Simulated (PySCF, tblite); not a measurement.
# C₂₂H₁₂N₆S₂: electronic excitations, NMR shifts

Wanted: electronic excitations, NMR shifts for C₂₂H₁₂N₆S₂ (`c1cc(-c2ccc(-c3ccc(-c4ccncc4)c4nsnc34)c3nsnc23)ccn1`).

Programs: tblite 0.8.0 and PySCF 2.14.0, with routines of our own; each step states its level. All values are computed. Atoms count from 0.

## 1. The starting structure

42 atoms, charge 0, multiplicity 1; geometry from: force field, distance geometry or constructed start.

## 2. Geometry optimisation with GFN2-xTB

The job: settings as JSON, then the geometry in Å.

```
{"job": {"kind": "relax", "xc": "GFN2-xTB", "basis": "xTB"}, "charge": 0, "multiplicity": 1}
C      7.211700    -0.883500     1.262300
C      5.819100    -0.799500     1.235500
C      5.190500    -0.262900     0.119100
C      3.721400    -0.170300     0.043400
C      2.878500    -1.278700     0.324500
C      1.462800    -1.225700     0.267600
C      0.730200    -0.061700    -0.058300
C     -0.725900    -0.021800    -0.099000
C     -1.456700     0.423700    -1.224100
C     -2.875600     0.470900    -1.280000
C     -3.723300     0.068800    -0.226000
C     -5.186800     0.135000    -0.313600
C     -5.829900     1.311700    -0.723500
C     -7.208300     1.330600    -0.819300
N     -7.998400     0.279600    -0.528600
C     -7.370500    -0.848500    -0.119700
C     -5.991400    -0.963100    -0.007300
C     -3.046400    -0.401300     0.943400
N     -3.617800    -0.826600     2.086800
S     -2.393800    -1.230000     3.127000
N     -1.075300    -0.905800     2.186900
C     -1.527700    -0.443900     1.005700
C      1.524800     1.094200    -0.333700
N      1.057200     2.306700    -0.672200
S      2.379900     3.292900    -0.870900
N      3.599500     2.219100    -0.578000
C      3.040700     1.036700    -0.288200
C      5.997700     0.175100    -0.933900
C      7.375800     0.054800    -0.824000
N      7.998900    -0.468900     0.256900
H      7.733300    -1.290700     2.122300
H      5.254300    -1.146600     2.101700
H      3.334200    -2.235900     0.575700
H      0.924000    -2.145400     0.503200
H     -0.909200     0.764200    -2.109100
H     -3.323100     0.834800    -2.211200
H     -5.265900     2.208200    -0.973400
H     -7.736600     2.230500    -1.132300
H     -8.019400    -1.689900     0.107500
H     -5.568000    -1.903800     0.320200
H      5.573900     0.601600    -1.833500
H      8.037300     0.381300    -1.617600
```

Launch:

```
$ OMP_NUM_THREADS=2 python large_run.py task.json out
```

The driver reads the jobs from task.json and runs them one after another.

What it wrote:

```text
step      E/eV     max force
  0   -2101.40847    2.133
  1   -2101.82796    0.976
  2   -2101.95452    0.488
  3   -2101.99314    0.271
  4   -2102.01213    0.261
  5   -2102.02562    0.187
  6   -2102.03370    0.156
  7   -2102.04142    0.132
  8   -2102.04997    0.192
  9   -2102.06565    0.385
 10   -2102.08933    0.499
 11   -2102.11578    0.417
 12   -2102.13223    0.188
 13   -2102.14140    0.182
 14   -2102.14841    0.219
 15   -2102.15569    0.226
 16   -2102.16056    0.120
 17   -2102.16274    0.057
 18   -2102.16387    0.058
 19   -2102.16496    0.075
 20   -2102.16593    0.055
 21   -2102.16675    0.044
 22   -2102.16772    0.055
 23   -2102.16913    0.083
 24   -2102.17110    0.095
 25   -2102.17351    0.098
 26   -2102.17618    0.081
 27   -2102.17899    0.088
 28   -2102.18188    0.092
 29   -2102.18488    0.116
 30   -2102.18829    0.130
 31   -2102.19255    0.148
 32   -2102.19755    0.179
 33   -2102.20222    0.136
 34   -2102.20574    0.092
 35   -2102.20893    0.106
 36   -2102.21333    0.181
 37   -2102.21956    0.218
 38   -2102.22615    0.163
 39   -2102.23115    0.110
 40   -2102.23442    0.096
 41   -2102.23652    0.088
 42   -2102.23828    0.110
 43   -2102.24011    0.082
 44   -2102.24217    0.086
 45   -2102.24401    0.091
 46   -2102.24537    0.071
 47   -2102.24619    0.044
 48   -2102.24682    0.037
 49   -2102.24732    0.036
 50   -2102.24768    0.036
 51   -2102.24798    0.021
 52   -2102.24826    0.022
 53   -2102.24853    0.026
 54   -2102.24881    0.030
 55   -2102.24917    0.035
 56   -2102.24968    0.039
 57   -2102.25036    0.044
 58   -2102.25103    0.043
 59   -2102.25149    0.039
 60   -2102.25182    0.034
 61   -2102.25221    0.032
 62   -2102.25276    0.036
 63   -2102.25335    0.040
 64   -2102.25381    0.041
 65   -2102.25414    0.030
 66   -2102.25445    0.030
 67   -2102.25479    0.031
 68   -2102.25514    0.029
 69   -2102.25546    0.031
 70   -2102.25572    0.022
 71   -2102.25589    0.022
 72   -2102.25600    0.016
```

Hardware: 2 threads of Arm Neoverse V2, shared host.

Relaxation path:

```tsv
step	energy from step 0 (eV)	largest force (eV/Å)
0	0.0000	2.1332
1	-0.4195	0.9760
2	-0.5460	0.4873
3	-0.5847	0.2705
4	-0.6037	0.2607
5	-0.6172	0.1870
6	-0.6252	0.1559
7	-0.6330	0.1320
8	-0.6415	0.1919
13	-0.7329	0.1821
18	-0.7554	0.0586
24	-0.7626	0.0951
29	-0.7764	0.1160
35	-0.8005	0.1064
40	-0.8259	0.0962
46	-0.8369	0.0717
51	-0.8395	0.0210
57	-0.8419	0.0435
62	-0.8443	0.0358
68	-0.8467	0.0291
69	-0.8470	0.0304
70	-0.8473	0.0215
71	-0.8474	0.0224
72	-0.8475	0.0154
```

Close pairs (by a distance rule), those that changed most:

```tsv
bond	before (Å)	after (Å)	change (Å)
C17–C21	1.521	1.442	-0.078
C22–C26	1.518	1.442	-0.076
N23–S24	1.662	1.606	-0.056
N18–S19	1.656	1.604	-0.052
S24–N25	1.651	1.604	-0.047
S19–N20	1.651	1.606	-0.045
C3–C4	1.421	1.379	-0.041
C7–C8	1.414	1.381	-0.033
```

The final coordinates are the input of the step that follows.

## 3. Infrared spectrum with GFN2-xTB

The job: settings as JSON, then the geometry in Å.

```
{"job": {"kind": "ir", "xc": "GFN2-xTB", "basis": "xTB"}, "charge": 0, "multiplicity": 1}
C      7.110247    -0.973578     1.198838
C      5.727764    -0.914587     1.195230
C      5.083265    -0.256188     0.145877
C      3.622974    -0.167013     0.091165
C      2.807063    -1.160908     0.589852
C      1.409919    -1.092334     0.547612
C      0.728063    -0.027665    -0.006746
C     -0.727651     0.019844    -0.059176
C     -1.406418     0.686606    -1.059451
C     -2.803466     0.726134    -1.134878
C     -3.622788     0.112359    -0.210473
C     -5.082782     0.165097    -0.305221
C     -5.731045     1.277605    -0.845459
C     -7.112969     1.278297    -0.914584
N     -7.867857     0.273993    -0.502133
C     -7.257406    -0.781441     0.010039
C     -5.883145    -0.889437     0.135001
C     -2.969655    -0.575372     0.841247
N     -3.540755    -1.212320     1.864367
S     -2.396172    -1.808092     2.817674
N     -1.116731    -1.300396     1.989704
C     -1.530293    -0.626594     0.915739
C      1.526812     1.020584    -0.531523
N      1.108708     2.161004    -1.082112
S      2.384825     3.050821    -1.481952
N      3.533173     2.044277    -0.990067
C      2.966203     0.951298    -0.477676
C      5.887739     0.306426    -0.845483
C      7.262179     0.180138    -0.741310
N      7.869155    -0.443766     0.254324
H      7.641595    -1.469461     2.001102
H      5.162841    -1.350572     2.004723
H      3.259378    -2.047102     1.009444
H      0.843080    -1.912937     0.956773
H     -0.836065     1.190617    -1.822871
H     -3.252319     1.240584    -1.971691
H     -5.170931     2.135849    -1.182851
H     -7.646149     2.127984    -1.321501
H     -7.906690    -1.582821     0.338024
H     -5.437408    -1.771311     0.564182
H      5.444062     0.829372    -1.676399
H      7.915481     0.600925    -1.494682
```

What it wrote:

```text
mode    cm-1     km/mol
  1      14.7      0.29
  2      23.4      0.37
  3      31.8      0.39
  4      49.7      0.26
  5      50.6      0.19
  6      54.7      0.11
  7      80.5      0.62
  8      95.6      0.62
  9     115.0      0.62
 10     149.1      0.15
 11     155.0      1.29
 12     174.2      0.46
 13     183.2      0.27
 14     183.6      0.31
 15     207.2      5.33
 16     212.4      0.20
 17     257.9      4.18
 18     274.2      0.48
 19     303.2      0.18
 20     320.0      2.87
 21     334.2      0.05
 22     335.2      0.18
 23     381.7      0.24
 24     405.7      0.01
 25     439.6     13.57
 26     444.6      0.80
 27     481.4     25.59
 28     482.7      7.41
 29     490.0      0.44
 30     522.5     24.15
 31     530.0      5.08
 32     534.5     17.46
 33     577.8      0.90
 34     579.2      0.73
 35     594.5      1.53
 36     603.4      1.97
 37     622.3      0.02
 38     625.4      5.84
 39     631.5     11.10
 40     633.6      0.92
 41     643.7      4.21
 42     681.7      0.01
 43     702.8      0.56
 44     703.0      5.98
 45     735.5      0.07
 46     736.5     44.86
 47     740.7      4.09
 48     761.3      3.02
 49     791.7     39.69
 50     793.6      3.88
 51     832.8     15.00
 52     840.1     20.66
 53     856.9    137.81
 54     872.8      0.62
 55     876.2     62.09
 56     878.0      0.94
 57     880.9     33.50
 58     898.7      6.88
 59     904.9     45.15
 60     907.0      1.57
 61     910.2     32.44
 62     912.6      1.10
 63     912.9      0.16
 64     923.6      0.80
 65     923.7      1.06
 66     944.7      0.36
 67     950.9      7.82
 68    1014.6      0.08
 69    1018.1     11.93
 70    1081.0      0.11
 71    1102.3     19.76
 72    1103.3      0.15
 73    1121.9      2.45
 74    1123.1      0.09
 75    1139.9     10.22
 76    1146.3      0.03
 77    1159.0      4.23
 78    1208.8      0.08
 79    1211.2      6.25
 80    1245.1      0.08
 81    1253.0      7.52
 82    1265.1      0.01
 83    1266.6      1.30
 84    1272.2      0.02
 85    1280.6      1.88
 86    1283.0      1.25
 87    1295.7      4.16
 88    1304.6      0.02
 89    1308.4      4.54
 90    1322.5      0.64
 91    1338.7      0.34
 92    1361.3      0.62
 93    1365.4      1.45
 94    1366.7      3.08
 95    1386.1     36.55
 96    1391.1      0.15
 97    1463.6      0.97
 98    1465.0      0.06
 99    1493.0     41.96
100    1500.5      0.00
101    1515.8      0.22
102    1536.0     14.58
103    1542.7     14.20
104    1545.8      2.37
105    1557.0      5.25
106    1569.4      0.09
107    1578.0    352.10
108    1579.0      3.15
109    3054.7     78.46
110    3054.8      7.11
111    3057.7     48.93
112    3058.1     38.22
113    3087.3      9.47
114    3088.1     15.40
115    3092.6     32.19
116    3093.3     22.62
117    3115.9     12.55
118    3116.6     11.54
119    3116.8      1.09
120    3117.4     12.70
```

Hardware: 2 threads of Arm Neoverse V2, shared host.

Which atoms move in the most intense modes:

```tsv
cm⁻¹	km/mol	atoms
736	44.9	
857	137.8	N18 22 %, N25 22 %
876	62.1	H39 12 %, H36 12 %, N20 11 %, N23 10 %
905	45.1	H32 14 %, H35 11 %
1493	42.0	C21 13 %, C22 13 %, C17 11 %, C26 10 %
1578	352.1	C0 13 %, C28 12 %, C27 11 %, C1 11 %
3055	78.5	H30 68 %, H37 23 %
3058	48.9	H41 91 %
```

## 4. Electronic excitations: TDDFT PBE0/6-31G*

Settings changed since step 3:

```diff
@@ -1,2 +1,2 @@
-{"job": {"kind": "ir", "xc": "GFN2-xTB", "basis": "xTB"}, "charge": 0, "multiplicity": 1}
+{"job": {"kind": "uv", "basis": "6-31G*", "grid": 1, "kgrid": 0, "vcut": 1.5, "nstates": 6, "ntriplets": 2, "tda": false, "delta": ["ip_vertical"], "pop": true, "xc": "PBE0"}, "charge": 0, "multiplicity": 1}
 C      7.110247    -0.973578     1.198838
```

Level: TDDFT PBE0/6-31G*, vertical, gas phase, core orbitals frozen in the response, virtual orbitals cut by energy.

What it wrote:

```text
start: PBE on a coarse grid of 38730 points
cycle   1  E = -1968.7447146237  dE =  5.918e+00  |g| = 9.423e-01  |ddm| = 8.484e+00
cycle   2  E = -1968.1924927799  dE =  5.522e-01  |g| = 1.641e+00  |ddm| = 3.727e+00
cycle   3  E = -1968.9479107666  dE = -7.554e-01  |g| = 4.064e-01  |ddm| = 2.730e+00
cycle   4  E = -1968.9866977741  dE = -3.879e-02  |g| = 2.283e-01  |ddm| = 8.061e-01
cycle   5  E = -1968.9949681229  dE = -8.270e-03  |g| = 1.564e-01  |ddm| = 3.912e-01
cycle   6  E = -1969.0007752026  dE = -5.807e-03  |g| = 4.906e-02  |ddm| = 2.076e-01
cycle   7  E = -1969.0012912159  dE = -5.160e-04  |g| = 1.635e-02  |ddm| = 6.499e-02
cycle   8  E = -1969.0013541063  dE = -6.289e-05  |g| = 5.013e-03  |ddm| = 2.232e-02
final grid: 170796 points
cycle   9  E = -1968.7620706326  dE = -1.434e-02  |g| = 5.607e-02  |ddm| = 1.014e+00
cycle  10  E = -1968.7616487842  dE =  4.218e-04  |g| = 6.824e-02  |ddm| = 1.667e-01
cycle  11  E = -1968.7628663220  dE = -1.218e-03  |g| = 2.186e-02  |ddm| = 1.136e-01
cycle  12  E = -1968.7630000931  dE = -1.338e-04  |g| = 4.195e-03  |ddm| = 3.060e-02
cycle  13  E = -1968.7630022097  dE = -2.117e-06  |g| = 2.450e-03  |ddm| = 7.258e-03
cycle  14  E = -1968.7630053612  dE = -3.152e-06  |g| = 1.298e-03  |ddm| = 3.971e-03
cycle  15  E = -1968.7630037961  dE =  1.565e-06  |g| = 4.307e-04  |ddm| = 1.838e-03
cycle  16  E = -1968.7630036703  dE =  1.258e-07  |g| = 7.519e-05  |ddm| = 5.960e-04
converged SCF energy = -1968.7630036703
Vertical ionisation energy (delta-SCF) = 7.3752 eV   <S^2> = 0.770

Static polarisability (au): isotropic 344.206, principal 120.363 325.293 586.962

Singlet excitations
state   eV       nm        f      main configurations
  1   2.7844    445.3   0.63562   H->L 0.98
  2   3.1582    392.6   0.00008   H->L+1 0.97
  3   3.5836    346.0   0.00072   H-1->L 0.90
  4   3.5937    345.0   0.00222   H-2->L 0.90
  5   3.7829    327.7   0.00083   H-3->L 0.94
  6   3.8843    319.2   0.00226   H-4->L 0.90

Triplet excitations (Tamm-Dancoff, eV): 1.8666 2.3749
```

Wall time 3.5 min (2 threads of Arm Neoverse V2, shared host); peak memory 1.6 GiB.

Frontier orbitals and where they lie:

```tsv
orbital	eV	atoms
HOMO−4	-7.47	C27 12 %, C16 12 %, C1 12 %
HOMO−3	-7.33	C6 8 %, C7 8 %, C9 7 %
HOMO−2	-7.17	N29 36 %, N14 30 %
HOMO−1	-7.16	N14 34 %, N29 28 %
HOMO	-6.25	C10 11 %, C3 11 %, C7 9 %
LUMO	-2.94	S24 8 %, S19 8 %, C3 8 %
LUMO+1	-2.37	S19 11 %, S24 11 %, N20 11 %
LUMO+2	-1.06	C2 6 %, C11 6 %, N18 6 %
LUMO+3	-0.78	C11 11 %, C2 11 %, N14 9 %
```

With each of the 6 states as a Gaussian band of 0.4 eV half-width at 1/e, the curve within the window shown has maxima at 445 nm (ε 26,000) L/(mol cm). Beyond the last state computed it falls off for lack of states. The curve at chosen wavelengths:

| nm | ε (L/mol/cm) |
| --- | --- |
| 296 | 78 |
| 307 | 138 |
| 318 | 201 |
| 329 | 279 |
| 339 | 441 |
| 350 | 916 |
| 361 | 2023 |
| 372 | 4104 |
| 383 | 7320 |
| 394 | 11495 |
| 404 | 15674 |
| 415 | 20011 |
| 426 | 23390 |
| 437 | 25330 |
| 448 | 25682 |
| 459 | 24601 |
| 469 | 22668 |
| 480 | 19890 |
| 491 | 16822 |
| 502 | 13782 |
| 513 | 10989 |
| 524 | 8560 |
| 534 | 6704 |
| 545 | 5041 |
| 556 | 3735 |
| 567 | 2735 |

Ground-state properties from the same run:

```tsv
property	computed
dipole moment (D)	0.69
polarisability (Å³)	51.01
HOMO–LUMO gap (eV)	3.32
−ε(HOMO) (eV)	6.25
```

[end of part 1 of 2]
